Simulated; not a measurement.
# SrTa: a trial structure relaxed

Aim: relax SrTa from this start, zinc blende type (F-43m, No. 216), and see where it ends.

Program: an electronic-structure code. Level of theory: DFT PBE, scalar-relativistic, plane waves, PAW. These are calculated values, not measurements.

## (1) The structure to begin with

Symmetry: F-43m, No. 216, cubic system. Conventional cell: a = 6.038 Å, b = 6.038 Å, c = 6.038 Å, α = 90.00°, β = 90.00°, γ = 90.00°. Sr (site symmetry -43m) has 4 Ta at 2.61 Å as nearest neighbours. Ta (site symmetry -43m) has 4 Sr at 2.61 Å as nearest neighbours.

As a file:

```
CELL_PARAMETERS angstrom
0.00000 3.01892 3.01892
3.01892 0.00000 3.01892
3.01892 3.01892 0.00000
ATOMIC_POSITIONS crystal
Sr 0.00000 0.00000 0.00000
Ta 0.75000 0.75000 0.75000
```

## (2) Probe: one point at the start

Input file input.yaml:

```yaml
crystal:
  lattice:
    - [0.0, 3.0189204701, 3.0189204701]
    - [3.0189204701, 0.0, 3.0189204701]
    - [3.0189204701, 3.0189204701, 0.0]
  atoms:
    - { symbol: Sr, position: [0.0, 0.0, 0.0] }
    - { symbol: Ta, position: [0.75, 0.75, 0.75] }
basis:
  ecutwfc: 420
kpoints:
  mp_grid: { grid: [6, 6, 6] }
hamiltonian:
  xc: pbe
scf:
  occupations: { method: gaussian, width: 0.1 }
  lower_state_search: "off"
output:
  forces: true
  stress: true
  eigenvalues: true
```

Run with:

```sh
$ dft run input.yaml --threads 1 --pin off --max-ram 2560MiB --backend cpu --events-out ev --progress --plain --runs-dir out
```

The program printed, shortened:

```text
[...]
SCF converged after 7 iterations
Free energy (F): -13468.773825 eV
[...]
E sigma→0 (E₀):  -13468.759017 eV
Entropy (-TS):   -0.029616 eV (-14.808 meV/atom)
Fermi energy:    10.642836 eV
[...]
--- Forces (eV/Å), atoms counted from 1 ---
  atom   1  Sr     0.00000000    -0.00000000     0.00000000
  atom   2  Ta    -0.00000000     0.00000000     0.00000000
[...]
--- Stress (GPa, compression-positive) ---
       13.228758      -0.000000      -0.000000
       -0.000000      13.228758       0.000000
       -0.000000       0.000000      13.228758
  P = ⅓ Tr σ = 13.2288 GPa (132.288 kbar)
--- Band table (eV; the first three rows and the last of 16) ---
  k-point 0: bands = ["-57.4726", "-24.0934", "-24.0934", "-24.0934", "-24.0565", "-6.3401", "-6.3401", "-6.3401", "6.4719", "9.9397", "9.9397", "11.3974", "11.3974", "11.3974", "14.2436", "14.2436"]
[...]
```

Run time: 1.6 s. Hardware: 1 thread of Arm Neoverse V1, shared host; peak memory 0.29 GiB.

Read-out: pressure 13.2 GPa, largest force 0.00 eV/Å, gap on this mesh none (metal). Stress or forces are large, so a loose relaxation on a coarse mesh comes first.

## (3) Rough relaxation on the coarse mesh

input.yaml, as its differences from that of step 2:

```diff
@@ -21 +21,6 @@
   eigenvalues: true
+relax:
+  adjacent_minimum: "off"
+  f_tol: 0.04
+  max_steps: 70
+  cell: { stress_tol: 0.4 }
```

Run with:

```sh
$ dft run input.yaml --threads 1 --pin off --max-ram 2560MiB --backend cpu --events-out ev --progress --plain --runs-dir out
```

The program printed:

```text
Warning: RAYON_NUM_THREADS=1 ignored (pool sized by the plan → 1); use --threads N
Engine: dft, aarch64-unknown-linux-gnu
Pseudopotentials: kind: paw
Pseudopotential: Sr, paw, valence charge 10, recommended cutoff 420 eV (normal), Sr.paw
Pseudopotential: Ta, paw, valence charge 13, recommended cutoff 420 eV (normal), Ta.paw
Functional definition: PBE
  parameter kappa = 0.804
  parameter beta = 0.06672455060314922
  exchange = pbe_x(kappa = kappa, mu = beta*pi^2/3)
  correlation = pbe_c(beta = beta)
Crystal: 2 atoms, lattice volume = 55.028 Å³
Basis set: ecut = 420 eV, 1067 PW (Γ), exchange–correlation on 60×60×60 points (8 copies of the dense FFT grid, shifted against one another)
Bands: 16, of which v1, the nominal top of the filled ones, is band 12 counted from 1 (11 counted from 0)
Symmetry: 24 space group operations
Space group: F-43m (ITA 216), of the structure as read, at distance tolerance 3.8e-5 Å
k-points: 16 of 216 (time reversal used)
Non-local potential: Sr, projectors of the file, l = 0: 3, l = 1: 2, l = 2: 2
Non-local potential: Ta, projectors of the file, l = 0: 3, l = 1: 2, l = 2: 2, l = 3: 1
PAW form: soft (Blöchl's): semilocal exchange-correlation on the pseudo side does not see the compensation charge
PAW one-centre angular grid: Sr, 110 points (default); XC on 64 Gauss nodes
PAW one-centre angular grid: Ta, 590 points (default); XC on 64 Gauss nodes
Initial density: superposition of atomic densities (neutral atoms: chi_scale 0, normalization atom), corrected by the library's trained network
Initial wavefunctions: pseudopotential atomic-orbital guess
Functional: x = pbe(κ = 0.804, μ = 0.2195149727645171), c = pbe(β = 0.06672455060314922)
SCF iter   1: F=—  HF=-13468.791238 eV  |F-HF|=—  |Δ(HF+E_count)|=         —  Δρ=1.19e-2  dr2=9.75e-2  ethr=1.77e-3  ⟨swp⟩=6.2  Hψ=1662  notcnv=0
preconditioner: auto → Kerker (q_TF=auto, 2.359 Å⁻¹)  [metal: Δε(μ)=0.076 eV  Ē_g=10.334 eV  σ=0.100 eV  W_gap=0.41  n_scr=14 (ndim 8)  ℏωp=18.0 eV  f_vac=0.000  D(μ)=5.07/eV (n_scr^D=58)]
SCF iter   2: F=—  HF=-13468.773920 eV  |F-HF|=—  |Δ(HF+E_count)|=   1.73e-2  Δρ=5.50e-3  dr2=1.17e-2  ethr=4.24e-4  ⟨swp⟩=1.9  Hψ=409  notcnv=0
SCF iter   3: F=—  HF=-13468.773489 eV  |F-HF|=—  |Δ(HF+E_count)|=   4.32e-4  Δρ=1.73e-3  dr2=8.07e-4  ethr=5.10e-5  ⟨swp⟩=2.0  Hψ=300  notcnv=0
SCF iter   4: F=—  HF=-13468.773811 eV  |F-HF|=—  |Δ(HF+E_count)|=   3.22e-4  Δρ=2.54e-4  dr2=5.18e-5  ethr=3.51e-6  ⟨swp⟩=2.4  Hψ=348  notcnv=0
SCF iter   5: F=—  HF=-13468.773824 eV  |F-HF|=—  |Δ(HF+E_count)|=   1.31e-5  Δρ=7.01e-5  dr2=5.68e-6  ethr=2.25e-7  ⟨swp⟩=2.2  Hψ=288  notcnv=0
SCF iter   6: F=—  HF=-13468.773825 eV  |F-HF|=—  |Δ(HF+E_count)|=   9.83e-7  Δρ=1.97e-5  dr2=3.24e-7  ethr=2.47e-8  ⟨swp⟩=2.0  Hψ=290  notcnv=0
SCF iter   7: F=-13468.773825 eV  HF=-13468.773825 eV  |F-HF|=1.00e-9  |Δ(HF+E_count)|=   1.23e-8  Δρ=4.45e-6  dr2=1.42e-8  ethr=4.35e-10  ⟨swp⟩=6.8  Hψ=1231  notcnv=0
SCF 1 converged in 7 iterations: F = -13468.773825 eV  dr2 = 1.42e-8
relax step   1: F+E_penalty+E_count = -13468.77382498 eV  Δ(F+E_penalty+E_count) = +0.000e0 eV  max|allowed force component| = 4.441e-16 eV/Å  Δτ_max = 0.0000 Å  P = +13.229 GPa  Ω = 55.028 Å³  (7 SCF iters, dr2 threshold 1.00e-7 eV, accepted)
Crystal: 2 atoms, lattice volume = 63.475 Å³
Basis set: ecut = 420 eV, 1243 PW (Γ), exchange–correlation on 60×60×60 points (8 copies of the dense FFT grid, shifted against one another)
Initial density: handed on by an earlier stage of this run
Initial wavefunctions: those handed on with the density
iter 1 solved again at ethr=1.49e-4 eV; its pass at ethr=3.10e-3 eV (dr2=3.42e-2 eV) is discarded
SCF iter   1: F=—  HF=-13469.321270 eV  |F-HF|=—  |Δ(HF+E_count)|=         —  Δρ=8.09e-3  dr2=3.43e-2  ethr=1.49e-4  ⟨swp⟩=1.0  Hψ=1921  notcnv=0
preconditioner: auto → Kerker (q_TF=auto, 2.304 Å⁻¹)  [metal: Δε(μ)=0.041 eV  Ē_g=2.533 eV  σ=0.100 eV  W_gap=0.22  n_scr=14 (ndim 8)  ℏωp=12.3 eV  f_vac=0.000  D(μ)=4.79/eV (n_scr^D=58)]
SCF iter   2: F=—  HF=-13469.316597 eV  |F-HF|=—  |Δ(HF+E_count)|=   4.67e-3  Δρ=4.41e-3  dr2=1.01e-2  ethr=1.49e-4  ⟨swp⟩=1.0  Hψ=256  notcnv=0
SCF iter   3: F=—  HF=-13469.314957 eV  |F-HF|=—  |Δ(HF+E_count)|=   1.64e-3  Δρ=8.08e-4  dr2=5.66e-4  ethr=4.39e-5  ⟨swp⟩=2.0  Hψ=304  notcnv=0
SCF iter   4: F=—  HF=-13469.315005 eV  |F-HF|=—  |Δ(HF+E_count)|=   4.83e-5  Δρ=2.72e-4  dr2=9.92e-5  ethr=2.46e-6  ⟨swp⟩=2.1  Hψ=302  notcnv=0
SCF iter   5: F=—  HF=-13469.315003 eV  |F-HF|=—  |Δ(HF+E_count)|=   2.46e-6  Δρ=9.01e-5  dr2=9.08e-6  ethr=4.31e-7  ⟨swp⟩=2.1  Hψ=315  notcnv=0
SCF iter   6: F=—  HF=-13469.315002 eV  |F-HF|=—  |Δ(HF+E_count)|=   1.97e-7  Δρ=2.26e-5  dr2=3.10e-7  ethr=3.95e-8  ⟨swp⟩=2.0  Hψ=311  notcnv=0
SCF iter   7: F=-13469.315003 eV  HF=-13469.315003 eV  |F-HF|=1.15e-8  |Δ(HF+E_count)|=   2.11e-7  Δρ=5.28e-6  dr2=2.51e-8  ethr=8.70e-10  ⟨swp⟩=6.8  Hψ=1280  notcnv=0
SCF 2 converged in 7 iterations: F = -13469.315003 eV  dr2 = 2.51e-8
relax step   2: F+E_penalty+E_count = -13469.31500263 eV  Δ(F+E_penalty+E_count) = -5.412e-1 eV  max|allowed force component| = 4.441e-16 eV/Å  Δτ_max = 0.0000 Å  P = +7.407 GPa  Ω = 63.475 Å³  energy of the carried Pulay correction = -9.143e-4 eV  (7 SCF iters, dr2 threshold 2.00e-7 eV, accepted)
Crystal: 2 atoms, lattice volume = 72.744 Å³
Basis set: ecut = 420 eV, 1411 PW (Γ), exchange–correlation on 60×60×60 points (8 copies of the dense FFT grid, shifted against one another)
iter 1 solved again at ethr=1.23e-4 eV; its pass at ethr=3.10e-3 eV (dr2=2.83e-2 eV) is discarded
SCF iter   1: F=—  HF=-13469.584617 eV  |F-HF|=—  |Δ(HF+E_count)|=         —  Δρ=6.29e-3  dr2=3.02e-2  ethr=1.23e-4  ⟨swp⟩=1.1  Hψ=1748  notcnv=0
preconditioner: auto → Kerker (q_TF=auto, 2.252 Å⁻¹)  [metal: Δε(μ)=0.082 eV  Ē_g=2.223 eV  σ=0.100 eV  W_gap=0.44  n_scr=14 (ndim 8)  ℏωp=11.5 eV  f_vac=0.000  D(μ)=5.48/eV (n_scr^D=58)]
SCF iter   2: F=—  HF=-13469.579777 eV  |F-HF|=—  |Δ(HF+E_count)|=   4.84e-3  Δρ=3.47e-3  dr2=8.02e-3  ethr=1.23e-4  ⟨swp⟩=2.0  Hψ=288  notcnv=0
SCF iter   3: F=—  HF=-13469.579122 eV  |F-HF|=—  |Δ(HF+E_count)|=   6.54e-4  Δρ=9.79e-4  dr2=1.11e-3  ethr=3.49e-5  ⟨swp⟩=2.0  Hψ=353  notcnv=0
SCF iter   4: F=—  HF=-13469.579179 eV  |F-HF|=—  |Δ(HF+E_count)|=   5.68e-5  Δρ=2.99e-4  dr2=1.72e-4  ethr=4.83e-6  ⟨swp⟩=2.2  Hψ=307  notcnv=0
SCF iter   5: F=—  HF=-13469.579177 eV  |F-HF|=—  |Δ(HF+E_count)|=   2.37e-6  Δρ=8.76e-5  dr2=6.68e-6  ethr=7.48e-7  ⟨swp⟩=2.0  Hψ=311  notcnv=0
SCF iter   6: F=—  HF=-13469.579180 eV  |F-HF|=—  |Δ(HF+E_count)|=   3.18e-6  Δρ=1.86e-5  dr2=2.62e-7  ethr=2.90e-8  ⟨swp⟩=2.0  Hψ=307  notcnv=0
SCF iter   7: F=-13469.579180 eV  HF=-13469.579180 eV  |F-HF|=3.45e-9  |Δ(HF+E_count)|=   2.49e-7  Δρ=2.97e-6  dr2=5.87e-9  ethr=8.70e-10  ⟨swp⟩=6.1  Hψ=1242  notcnv=0
SCF 3 converged in 7 iterations: F = -13469.579180 eV  dr2 = 5.87e-9
relax step   3: F+E_penalty+E_count = -13469.57918027 eV  Δ(F+E_penalty+E_count) = -2.642e-1 eV  max|allowed force component| = 4.626e-16 eV/Å  Δτ_max = 0.0000 Å  P = +2.284 GPa  Ω = 72.744 Å³  energy of the carried Pulay correction = -1.780e-3 eV  (7 SCF iters, dr2 threshold 2.00e-7 eV, accepted)
Crystal: 2 atoms, lattice volume = 77.801 Å³
Basis set: ecut = 420 eV, 1471 PW (Γ), exchange–correlation on 60×60×60 points (8 copies of the dense FFT grid, shifted against one another)
iter 1 solved again at ethr=4.05e-5 eV; its pass at ethr=3.10e-3 eV (dr2=9.32e-3 eV) is discarded
SCF iter   1: F=—  HF=-13469.625427 eV  |F-HF|=—  |Δ(HF+E_count)|=         —  Δρ=3.23e-3  dr2=9.47e-3  ethr=4.05e-5  ⟨swp⟩=1.0  Hψ=1831  notcnv=0
preconditioner: auto → Kerker (q_TF=auto, 2.227 Å⁻¹)  [metal: Δε(μ)=0.054 eV  Ē_g=2.093 eV  σ=0.100 eV  W_gap=0.30  n_scr=14 (ndim 8)  ℏωp=11.1 eV  f_vac=0.000  D(μ)=6.10/eV (n_scr^D=64)]
SCF iter   2: F=—  HF=-13469.623875 eV  |F-HF|=—  |Δ(HF+E_count)|=   1.55e-3  Δρ=1.67e-3  dr2=1.75e-3  ethr=4.05e-5  ⟨swp⟩=2.0  Hψ=298  notcnv=0
SCF iter   3: F=—  HF=-13469.623788 eV  |F-HF|=—  |Δ(HF+E_count)|=   8.74e-5  Δρ=5.95e-4  dr2=3.30e-4  ethr=7.62e-6  ⟨swp⟩=1.9  Hψ=337  notcnv=0
SCF iter   4: F=—  HF=-13469.623813 eV  |F-HF|=—  |Δ(HF+E_count)|=   2.55e-5  Δρ=1.41e-4  dr2=3.98e-5  ethr=1.44e-6  ⟨swp⟩=2.1  Hψ=305  notcnv=0
SCF iter   5: F=—  HF=-13469.623812 eV  |F-HF|=—  |Δ(HF+E_count)|=   5.58e-7  Δρ=3.83e-5  dr2=1.39e-6  ethr=1.73e-7  ⟨swp⟩=2.0  Hψ=311  notcnv=0
SCF iter   6: F=-13469.623813 eV  HF=-13469.623813 eV  |F-HF|=3.21e-8  |Δ(HF+E_count)|=   8.99e-7  Δρ=8.59e-6  dr2=7.18e-8  ethr=8.70e-10  ⟨swp⟩=6.6  Hψ=1282  notcnv=0
SCF 4 converged in 6 iterations: F = -13469.623813 eV  dr2 = 7.18e-8
relax step   4: F+E_penalty+E_count = -13469.62381341 eV  Δ(F+E_penalty+E_count) = -4.463e-2 eV  max|allowed force component| = 3.701e-16 eV/Å  Δτ_max = 0.0000 Å  P = +0.695 GPa  Ω = 77.801 Å³  energy of the carried Pulay correction = -2.202e-3 eV  (6 SCF iters, dr2 threshold 2.00e-7 eV, accepted)
Crystal: 2 atoms, lattice volume = 80.794 Å³
Basis set: ecut = 420 eV, 1591 PW (Γ), exchange–correlation on 60×60×60 points (8 copies of the dense FFT grid, shifted against one another)
iter 1 solved again at ethr=1.26e-5 eV; its pass at ethr=3.10e-3 eV (dr2=2.90e-3 eV) is discarded
SCF iter   1: F=—  HF=-13469.630836 eV  |F-HF|=—  |Δ(HF+E_count)|=         —  Δρ=1.94e-3  dr2=3.08e-3  ethr=1.26e-5  ⟨swp⟩=1.2  Hψ=1675  notcnv=0
preconditioner: auto → Kerker (q_TF=auto, 2.213 Å⁻¹)  [metal: Δε(μ)=0.034 eV  Ē_g=2.023 eV  σ=0.100 eV  W_gap=0.19  n_scr=14 (ndim 8)  ℏωp=10.9 eV  f_vac=0.000  D(μ)=6.56/eV (n_scr^D=64)]
SCF iter   2: F=—  HF=-13469.630399 eV  |F-HF|=—  |Δ(HF+E_count)|=   4.37e-4  Δρ=1.03e-3  dr2=5.36e-4  ethr=1.26e-5  ⟨swp⟩=2.0  Hψ=297  notcnv=0
SCF iter   3: F=—  HF=-13469.630409 eV  |F-HF|=—  |Δ(HF+E_count)|=   9.91e-6  Δρ=3.68e-4  dr2=9.55e-5  ethr=2.33e-6  ⟨swp⟩=1.2  Hψ=268  notcnv=0
SCF iter   4: F=—  HF=-13469.630429 eV  |F-HF|=—  |Δ(HF+E_count)|=   2.03e-5  Δρ=7.78e-5  dr2=1.07e-5  ethr=4.15e-7  ⟨swp⟩=2.4  Hψ=353  notcnv=0
SCF iter   5: F=—  HF=-13469.630431 eV  |F-HF|=—  |Δ(HF+E_count)|=   1.95e-6  Δρ=2.21e-5  dr2=3.61e-7  ethr=4.66e-8  ⟨swp⟩=2.2  Hψ=338  notcnv=0
SCF iter   6: F=-13469.630432 eV  HF=-13469.630432 eV  |F-HF|=2.18e-11  |Δ(HF+E_count)|=   2.23e-7  Δρ=7.02e-6  dr2=5.52e-8  ethr=8.70e-10  ⟨swp⟩=6.1  Hψ=1176  notcnv=0
SCF 5 converged in 6 iterations: F = -13469.630432 eV  dr2 = 5.52e-8
relax step   5: F+E_penalty+E_count = -13469.63043155 eV  Δ(F+E_penalty+E_count) = -6.618e-3 eV  max|allowed force component| = 3.562e-16 eV/Å  Δτ_max = 0.0000 Å  P = +0.072 GPa  Ω = 80.794 Å³  energy of the carried Pulay correction = -2.438e-3 eV  (6 SCF iters, dr2 threshold 2.00e-7 eV, accepted)
Basis set: ecut = 420 eV, 1591 PW (Γ), exchange–correlation on 72×72×72 points (8 copies of the dense FFT grid, shifted against one another)
Initial wavefunctions: pseudopotential atomic-orbital guess (no wavefunctions were taken with the density)
iter 1 solved again at ethr=1.51e-7 eV; its pass at ethr=3.10e-3 eV (dr2=3.46e-5 eV) is discarded
SCF iter   1: F=—  HF=-13469.633433 eV  |F-HF|=—  |Δ(HF+E_count)|=         —  Δρ=5.67e-4  dr2=1.87e-5  ethr=1.51e-7  ⟨swp⟩=3.9  Hψ=2530  notcnv=0
preconditioner: auto → Kerker (q_TF=auto, 2.213 Å⁻¹)  [metal: Δε(μ)=0.005 eV  Ē_g=2.028 eV  σ=0.100 eV  W_gap=0.03  n_scr=14 (ndim 8)  ℏωp=10.9 eV  f_vac=0.000  D(μ)=6.54/eV (n_scr^D=64)]
SCF iter   2: F=—  HF=-13469.634913 eV  |F-HF|=—  |Δ(HF+E_count)|=   1.48e-3  Δρ=2.88e-4  dr2=5.56e-6  ethr=8.15e-8  ⟨swp⟩=2.0  Hψ=302  notcnv=0
SCF iter   3: F=—  HF=-13469.635415 eV  |F-HF|=—  |Δ(HF+E_count)|=   5.02e-4  Δρ=2.98e-5  dr2=2.89e-7  ethr=2.42e-8  ⟨swp⟩=2.0  Hψ=409  notcnv=0
SCF iter   4: F=—  HF=-13469.635414 eV  |F-HF|=—  |Δ(HF+E_count)|=   1.01e-6  Δρ=4.02e-6  dr2=1.53e-8  ethr=1.26e-9  ⟨swp⟩=2.0  Hψ=314  notcnv=0
SCF iter   5: F=—  HF=-13469.635414 eV  |F-HF|=—  |Δ(HF+E_count)|=   6.13e-9  Δρ=1.50e-6  dr2=5.79e-9  ethr=6.67e-11  ⟨swp⟩=2.1  Hψ=325  notcnv=0
SCF iter   6: F=-13469.635414 eV  HF=-13469.635414 eV  |F-HF|=1.06e-10  |Δ(HF+E_count)|=  1.58e-10  Δρ=4.45e-7  dr2=2.24e-10  ethr=5.57e-12  ⟨swp⟩=3.1  Hψ=994  notcnv=0
SCF 6 converged in 6 iterations: F = -13469.635414 eV  dr2 = 2.24e-10
relax step   6: F+E_penalty+E_count = -13469.63541392 eV  Δ(F+E_penalty+E_count) = -4.982e-3 eV  max|allowed force component| = 3.747e-16 eV/Å  Δτ_max = 0.0000 Å  P = +0.108 GPa  Ω = 80.794 Å³  stress off target by 1.08e-1 GPa  SCF on the basis re-selected at this cell (its energy is not comparable with the rows above)  (6 SCF iters)
basis re-selected at this cell: Δ(F+E_penalty+E_count) = -4.982e-3 eV, ΔP = +0.036 GPa vs the last step (what re-selecting the basis moved, of the pressure what is left beyond the Pulay correction that the steps carried, after the strain that the cell walked since its last selection, with what the two solves' SCF thresholds leave and, on support functions, any second-order correction that the steps lacked; it is no measure of the basis error at this ecutwfc). The dense FFT grid was sized anew with the basis: this SCF ran on 36×36×36 points, the steps before it on 30×30×30, so part of this shift can come from that change (see relax.cell in the input reference). This SCF's stress stands 1.08e-1 GPa from its target on what of the cell is left free (relax.cell.stress_tol is 4.00e-1 GPa) and its largest allowed force component is 3.75e-16 eV/Å (relax.f_tol is 4.00e-2 eV/Å): within both
SCF converged after 6 iterations
Free energy (F): -13469.635414 eV
Harris-Foulkes:  -13469.635414 eV  (|F-HF|=1.06e-10)
Internal energy: -13469.602699 eV  (E = F + TS)
E sigma→0 (E₀):  -13469.619057 eV
Entropy (-TS):   -0.032715 eV (-16.357 meV/atom)
Fermi energy:    6.526673 eV
--- Per-component energies (eV) ---
  E_band       = -376.728448
  E_kinetic    = 607.317228
  E_local      = -1918.419811  (includes V_loc(G=0)·N_el)
  E_nonlocal   = 217.108782
  E_hartree    = 613.716835
  E_xc         = -386.545315
  E_vxc        = -359.297204  (∫ρ·V_xc dr)
  E_paw        = -11090.068677  (= ΣΔE_a)
  E_vpaw       = -150.871606  (= ΣTr[D̂ρ^β])
  E_aug_tail   = 0.000143  (compensation charges beyond the density's cutoff)
  E_ewald      = -1512.711885
  E_smearing   = -0.032715  (= −TS)
  E_closure    = 0.000000  (closes the sum)
  Σ components = -13469.635414   (vs F -13469.635414, Δ=0.00e0)
--- Forces (eV/Å), atoms counted from 1 ---
  atom   1  Sr     0.00000000    -0.00000000    -0.00000000
  atom   2  Ta    -0.00000000     0.00000000     0.00000000
  max |Σ_I F_I| component: 7.40e-17 eV/Å
--- Stress (GPa, compression-positive) ---
        0.108498       0.000000       0.000000
        0.000000       0.108498       0.000000
        0.000000       0.000000       0.108498
  P = ⅓ Tr σ = 0.1085 GPa (1.085 kbar)
--- Band table (eV; the first three rows and the last of 16) ---
  k-point 0: bands = ["-61.8326", "-28.6037", "-28.3515", "-28.3515", "-28.3515", "-10.7310", "-10.7310", "-10.7310", "2.5361", "6.2609", "6.2609", "6.7672", "6.7672", "6.7672", "9.1353", "9.1353"]
  k-point 1: bands = ["-61.8326", "-28.6390", "-28.3517", "-28.3517", "-28.3150", "-10.7441", "-10.7302", "-10.7302", "2.8683", "6.1673", "6.1673", "6.6853", "6.9110", "6.9110", "8.3601", "9.2185"]
  k-point 2: bands = ["-61.8326", "-28.6924", "-28.3522", "-28.3522", "-28.2594", "-10.7695", "-10.7287", "-10.7287", "3.7082", "6.1796", "6.1796", "6.4561", "6.8997", "6.8997", "7.2529", "9.5513"]
  k-point 15: bands = ["-61.8326", "-28.7403", "-28.3542", "-28.3536", "-28.2064", "-10.7845", "-10.7397", "-10.7272", "5.3707", "5.5261", "5.5955", "6.5225", "6.8064", "7.1449", "7.6361", "8.9397"]
--- Relaxed structure (5 steps of the walk, 5 accepted, 1 SCFs on fresh bases) ---
  F+E_penalty+E_count = -13469.63541392 eV   max|allowed force component| = 3.747e-16 eV/Å   (the final SCF, on the basis selected at the relaxed cell)
  cell:  # Å, volume = 80.7942 Å³
    - [-4.3523328054755866e-33, 3.4312315263753694, 3.4312315263753694]
    - [3.4312315263753694, -2.0997197072394711e-32, 3.4312315263753694]
    - [3.4312315263753694, 3.4312315263753694, -1.474262773874292e-32]
  atoms:
    - { symbol: Sr, position: [6.804834027128255e-34, -1.4885574434343063e-33, 3.1897659502163706e-33] }
    - { symbol: Ta, position: [0.75, 0.75, 0.75] }
```

It took 11 s on 1 thread of Arm Neoverse V1, shared host; peak memory 0.34 GiB.

The steps of the relaxation:

| step | E - E(step 1) (eV/cell) | largest force component (eV/Å) | pressure (GPa) | volume (Å³) |
| --- | --- | --- | --- | --- |
| 1 | 0.0000 | 0.0000 | 13.23 | 55.03 |
| 2 | -0.5412 | 0.0000 | 7.41 | 63.47 |
| 3 | -0.8054 | 0.0000 | 2.28 | 72.74 |
| 4 | -0.8500 | 0.0000 | 0.69 | 77.80 |
| 5 | -0.8566 | 0.0000 | 0.07 | 80.79 |
| 6 | -0.8616 | 0.0000 | 0.11 | 80.79 |

Step 1 is the start. Step 6 repeats the geometry before it on a plane-wave basis chosen anew for that cell, so its energy need not be comparable with the rows above.

Lengths and angles in the start's conventional setting:

|  | before | after | change |
| --- | --- | --- | --- |
| a (Å) | 6.038 | 6.862 | +13.7 % |
| b (Å) | 6.038 | 6.862 | +13.7 % |
| c (Å) | 6.038 | 6.862 | +13.7 % |
| volume (Å³/atom) | 27.51 | 40.40 | +46.8 % |
| shortest distance (Å) | 2.614 | 2.972 | +13.7 % |
| space group (0.01 Å) | F-43m | F-43m | same |

The run keeps the 24 symmetry operations of the start, so it could not have lowered the symmetry.

## (4) The relaxation

Input file input.yaml:

```yaml
crystal:
  lattice:
    - [0.0, 3.4312315264, 3.4312315264]
    - [3.4312315264, 0.0, 3.4312315264]
    - [3.4312315264, 3.4312315264, 0.0]
  atoms:
    - { symbol: Sr, position: [0.0, 0.0, 0.0] }
    - { symbol: Ta, position: [0.25, 0.25, 0.25] }
basis:
  ecutwfc: 420
kpoints:
  mp_grid: { grid: [14, 14, 14] }
hamiltonian:
  xc: pbe
scf:
  occupations: { method: gaussian, width: 0.1 }
output:
  forces: true
  stress: true
  eigenvalues: true
relax:
  adjacent_minimum: "off"
  f_tol: 0.01
  max_steps: 80
  cell: { stress_tol: 0.05 }
```

Run with:

```sh
$ dft run input.yaml --threads 1 --pin off --max-ram 2560MiB --backend cpu --events-out ev --progress --plain --runs-dir out
```

The program printed, shortened:

```text
Warning: RAYON_NUM_THREADS=1 ignored (pool sized by the plan → 1); use --threads N
[...]
[... 4 set-up lines as earlier in the session ...]
[...]
Crystal: 2 atoms, lattice volume = 80.794 Å³
[...]
--- Relaxed structure (1 steps of the walk, 1 accepted, 1 SCFs on fresh bases) ---
  F+E_penalty+E_count = -13469.63901984 eV   max|allowed force component| = 2.961e-16 eV/Å   (the final SCF, on the basis selected at the relaxed cell)
  cell:  # Å, volume = 80.7942 Å³
    - [0.0, 3.4312315264, 3.4312315264]
    - [3.4312315264, 0.0, 3.4312315264]
    - [3.4312315264, 3.4312315264, 0.0]
  atoms:
    - { symbol: Sr, position: [0.0, 0.0, 0.0] }
    - { symbol: Ta, position: [0.25, 0.25, 0.25] }
```

Wall time 37 s (1 thread of Arm Neoverse V1, shared host); peak memory 0.46 GiB.

Relaxation path:

| step | E - E(step 1) (eV/cell) | largest force component (eV/Å) | pressure (GPa) | volume (Å³) |
| --- | --- | --- | --- | --- |
| 1 | 0.0000 | 0.0000 | -0.05 | 80.79 |
| 2 | 0.0000 | 0.0000 | -0.05 | 80.79 |

Step 1 is the start. Step 2 repeats the geometry before it on a plane-wave basis chosen anew for that cell, so its energy need not be comparable with the rows above.

Lengths and angles in the start's conventional setting:

|  | before | after | change |
| --- | --- | --- | --- |
| a (Å) | 6.862 | 6.862 | 0.0 % |
| b (Å) | 6.862 | 6.862 | 0.0 % |
| c (Å) | 6.862 | 6.862 | 0.0 % |
| volume (Å³/atom) | 40.40 | 40.40 | 0.0 % |
| shortest distance (Å) | 2.972 | 2.972 | 0.0 % |
| space group (0.01 Å) | F-43m | F-43m | same |

Forces and stress were held to the start's 24 operations: a distortion of lower symmetry was not tested.

(Part 1 of 2 ends here.)
